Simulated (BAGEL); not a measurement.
**A workflow on InN2H5 (SMILES [NH2][InH][NH2])**

Wanted: the energy (HF/x2c-SVPall), then a single-point energy (NEVPT2(2,2)/x2c-SVPall) of InN2H5. 

Program for the calculation: BAGEL 1.2.2.

1 further run of the same task is left out (set aside as unsound or not needed).

## (1) The structure to begin with

The species is InN2H5 (8 atoms), meant as a singlet with charge 0. As SMILES, `[NH2][InH][NH2]`. The N1–H4 distance was set to 1.361 Å, away from the relaxed value.

Bond lengths: N1–In2 2.018 Å, In2–N3 2.018 Å, N1–H5 1.008 Å, In2–H6 1.703 Å, N3–H7 1.008 Å, N3–H8 1.008 Å. Angles: N1–In2–N3 112.7°, N1–In2–H6 123.6°, N3–In2–H6 123.6°, In2–N1–H5 119.7°, In2–N3–H7 119.7°, In2–N3–H8 119.3°, H7–N3–H8 109.6°. A long bond or contact: N1–H4 1.361 Å.

## (2) The energy at HF/x2c-SVPall (DKH2, density fitting with AutoAux) (run 1)

The input, input.json:

```json
{ "bagel": [

{
  "title": "molecule",
  "basis": "x2c-svpall.json",
  "df_basis": "x2c-svpall-autoaux.json",
  "angstrom": false,
  "dkh": true,
  "geometry": [
    { "atom": "N", "xyz": [    -1.49353937,     2.13810984,    -1.87863532 ] },
    { "atom": "In", "xyz": [     0.80758013,     1.58404214,     1.11185627 ] },
    { "atom": "N", "xyz": [     1.74242764,    -2.08202654,     1.59203568 ] },
    { "atom": "H", "xyz": [    -2.80076309,     0.14513097,    -2.84706138 ] },
    { "atom": "H", "xyz": [    -2.56784868,     3.70885019,    -1.96329505 ] },
    { "atom": "H", "xyz": [     1.84881922,     3.95451459,     3.02425911 ] },
    { "atom": "H", "xyz": [     3.30749882,    -2.53461595,     2.57885066 ] },
    { "atom": "H", "xyz": [     1.52851065,    -3.29693147,     0.13959218 ] }
  ]
},

{
  "title": "hf"
},

{
  "title": "print",
  "file": "orbitals.molden",
  "orbitals": true
}

]}
```

The basis set x2c-SVPall is read from a file made from the Basis Set Exchange's data (not shown).

Launch:

```console
BAGEL_NUM_THREADS=1 BAGEL input.json > input.out
```

Log:

```text
* using 1 threads per process

  ===============================================================
  ===============================================================

  *** Geometry ***

  { "atom" : "N", "xyz" : [     -1.493539,      2.138110,     -1.878635 ] },
  { "atom" : "In", "xyz" : [      0.807580,      1.584042,      1.111856 ] },
  { "atom" : "N", "xyz" : [      1.742428,     -2.082027,      1.592036 ] },
  { "atom" : "H", "xyz" : [     -2.800763,      0.145131,     -2.847061 ] },
  { "atom" : "H", "xyz" : [     -2.567849,      3.708850,     -1.963295 ] },
  { "atom" : "H", "xyz" : [      1.848819,      3.954515,      3.024259 ] },
  { "atom" : "H", "xyz" : [      3.307499,     -2.534616,      2.578851 ] },
  { "atom" : "H", "xyz" : [      1.528511,     -3.296931,      0.139592 ] },

  Number of auxiliary basis functions:      697

  Since a DF basis is specified, we compute 2- and 3-index integrals:
    o Being stored without compression. Storage requirement is 0.044 GB

  Number of basis functions:       89
  Number of electrons      :       68

    * METHOD: MOLECULE                             0.49

  *** RHF ***

  === Nuclear Repulsion ===
   262.3386830383

      * DIIS with orbital gradients will be used.

  === RHF iteration (x2c-svpall.json) ===
      0      -5987.57878196          0.02252702           0.17
      1      -5987.73988676          0.01618780           0.16
      2      -5987.87040512          0.00126956           0.16
      3      -5987.87186972          0.00052724           0.16
      4      -5987.87205282          0.00014653           0.16
      5      -5987.87207335          0.00003886           0.16
      6      -5987.87207617          0.00001360           0.16
      7      -5987.87207653          0.00000299           0.16
      8      -5987.87207655          0.00000104           0.16
      9      -5987.87207655          0.00000039           0.16
     10      -5987.87207655          0.00000020           0.16
     11      -5987.87207655          0.00000008           0.16
     12      -5987.87207655          0.00000003           0.16
     13      -5987.87207655          0.00000001           0.16
     14      -5987.87207655          0.00000000           0.16
    * SCF iteration converged.

    * Permanent dipole moment:
           (   -0.017875,    -0.000007,    -0.029161) a.u.

    * METHOD: HF                                   2.95

    * METHOD: PRINT                                0.02

  ===============================================================
```

Wall time 3.6 s (1 thread of Arm Neoverse V1, shared host); peak memory 0.18 GiB.

## (3) A single-point energy at NEVPT2(2,2)/x2c-SVPall (DKH2, density fitting with AutoAux) (run 2)

The input, job.json:

```json
{ "bagel" : [

{
  "title" : "molecule",
  "basis" : "x2c-svpall.json",
  "df_basis" : "x2c-svpall-autoaux.json",
  "angstrom" : "false",
  "dkh" : "true",
  "geometry" : [
    { "atom" : "N", "xyz" : [    -1.49353937,     2.13810984,    -1.87863532 ] },
    { "atom" : "In", "xyz" : [     0.80758013,     1.58404214,     1.11185627 ] },
    { "atom" : "N", "xyz" : [     1.74242764,    -2.08202654,     1.59203568 ] },
    { "atom" : "H", "xyz" : [    -2.80076309,     0.14513097,    -2.84706138 ] },
    { "atom" : "H", "xyz" : [    -2.56784868,     3.70885019,    -1.96329505 ] },
    { "atom" : "H", "xyz" : [     1.84881922,     3.95451459,     3.02425911 ] },
    { "atom" : "H", "xyz" : [     3.30749882,    -2.53461595,     2.57885066 ] },
    { "atom" : "H", "xyz" : [     1.52851065,    -3.29693147,     0.13959218 ] }
  ]
},

{ "title" : "hf" },

{ "title" : "nevpt2", "nstate" : 1, "nact" : 2, "nclosed" : 33, "active" : [30, 38], "maxiter" : 200, "natocc" : "true", "ncore" : 20 },

{ "title" : "print", "file" : "orbitals.molden", "orbitals" : "true" }

]}
```

The basis set x2c-SVPall is read from a file made from the Basis Set Exchange's data (not shown).

Launch:

```console
BAGEL_NUM_THREADS=1 BAGEL job.json > job.out
```

Log:

```text
* using 1 threads per process

  ===============================================================
  ===============================================================

  *** Geometry ***

  { "atom" : "N", "xyz" : [     -1.493539,      2.138110,     -1.878635 ] },
  { "atom" : "In", "xyz" : [      0.807580,      1.584042,      1.111856 ] },
  { "atom" : "N", "xyz" : [      1.742428,     -2.082027,      1.592036 ] },
[... 4 lines of this table left out ...]
  { "atom" : "H", "xyz" : [      1.528511,     -3.296931,      0.139592 ] },

  Number of auxiliary basis functions:      697

  Since a DF basis is specified, we compute 2- and 3-index integrals:
    o Being stored without compression. Storage requirement is 0.044 GB

  Number of basis functions:       89
  Number of electrons      :       68

    * METHOD: MOLECULE                             0.49

  *** RHF ***

[... 11 lines left out ...]
    * SCF iteration converged.
[... 1 line left out ...]
    * Permanent dipole moment:
[... 22 lines left out ...]
      0  0     -5987.87259750     1.09e-04      0.04

      1  0     -5987.89080234     1.47e-03      0.70
[... 21 lines of this table left out ...]
     12  0     -5987.90292510     4.13e-09      0.67

    * Second-order optimization converged. *

     guess   0:   closed 1.                   open ..

  === FCI iteration ===

      0  0     -5987.87117659     9.10e-02      0.00
      1  0     -5987.90288085     2.78e-03      0.00
      2  0 *   -5987.90292510     1.15e-15      0.00

     * ci vector, state   0, <S^2> = 0.0000
       2.     0.9851080565
       .2    -0.1719363750

  === DF-NEVPT2 calculation ===

    * 3-index integral transformation done
    * assembly done

      NEVPT2 correlation energy:   -0.4421086767      0.18

          (+0)     -0.3523719111
          (+0)'    -0.0469943813
          (+1)     -0.0063473587
          (+1)'    -0.0000109603
          (+2)     -0.0004822429
          (-1)     -0.0299865037
          (-1)'    -0.0000967928
          (-2)     -0.0058185259

      NEVPT2 total energy:       -5988.3450337743

    * METHOD: NEVPT2                              11.00

    * METHOD: PRINT                                0.02

  ===============================================================
```

Run time: 15 s. Hardware: 1 thread of Arm Neoverse V1, shared host; peak memory 0.2 GiB.

## (4) Results

| quantity | value |
| --- | --- |
| run 1, HF/x2c-SVPall: total energy | -5987.87208 Eh |
| run 1, HF/x2c-SVPall: dipole moment | 0.09 D |
| run 1, HF/x2c-SVPall: HOMO energy | -9.95 eV |
| run 1, HF/x2c-SVPall: LUMO energy | 2.38 eV |
| run 1, HF/x2c-SVPall: HOMO–LUMO gap | 12.33 eV |
| run 2, NEVPT2(2,2)/x2c-SVPall: total energy | -5988.34503 Eh |
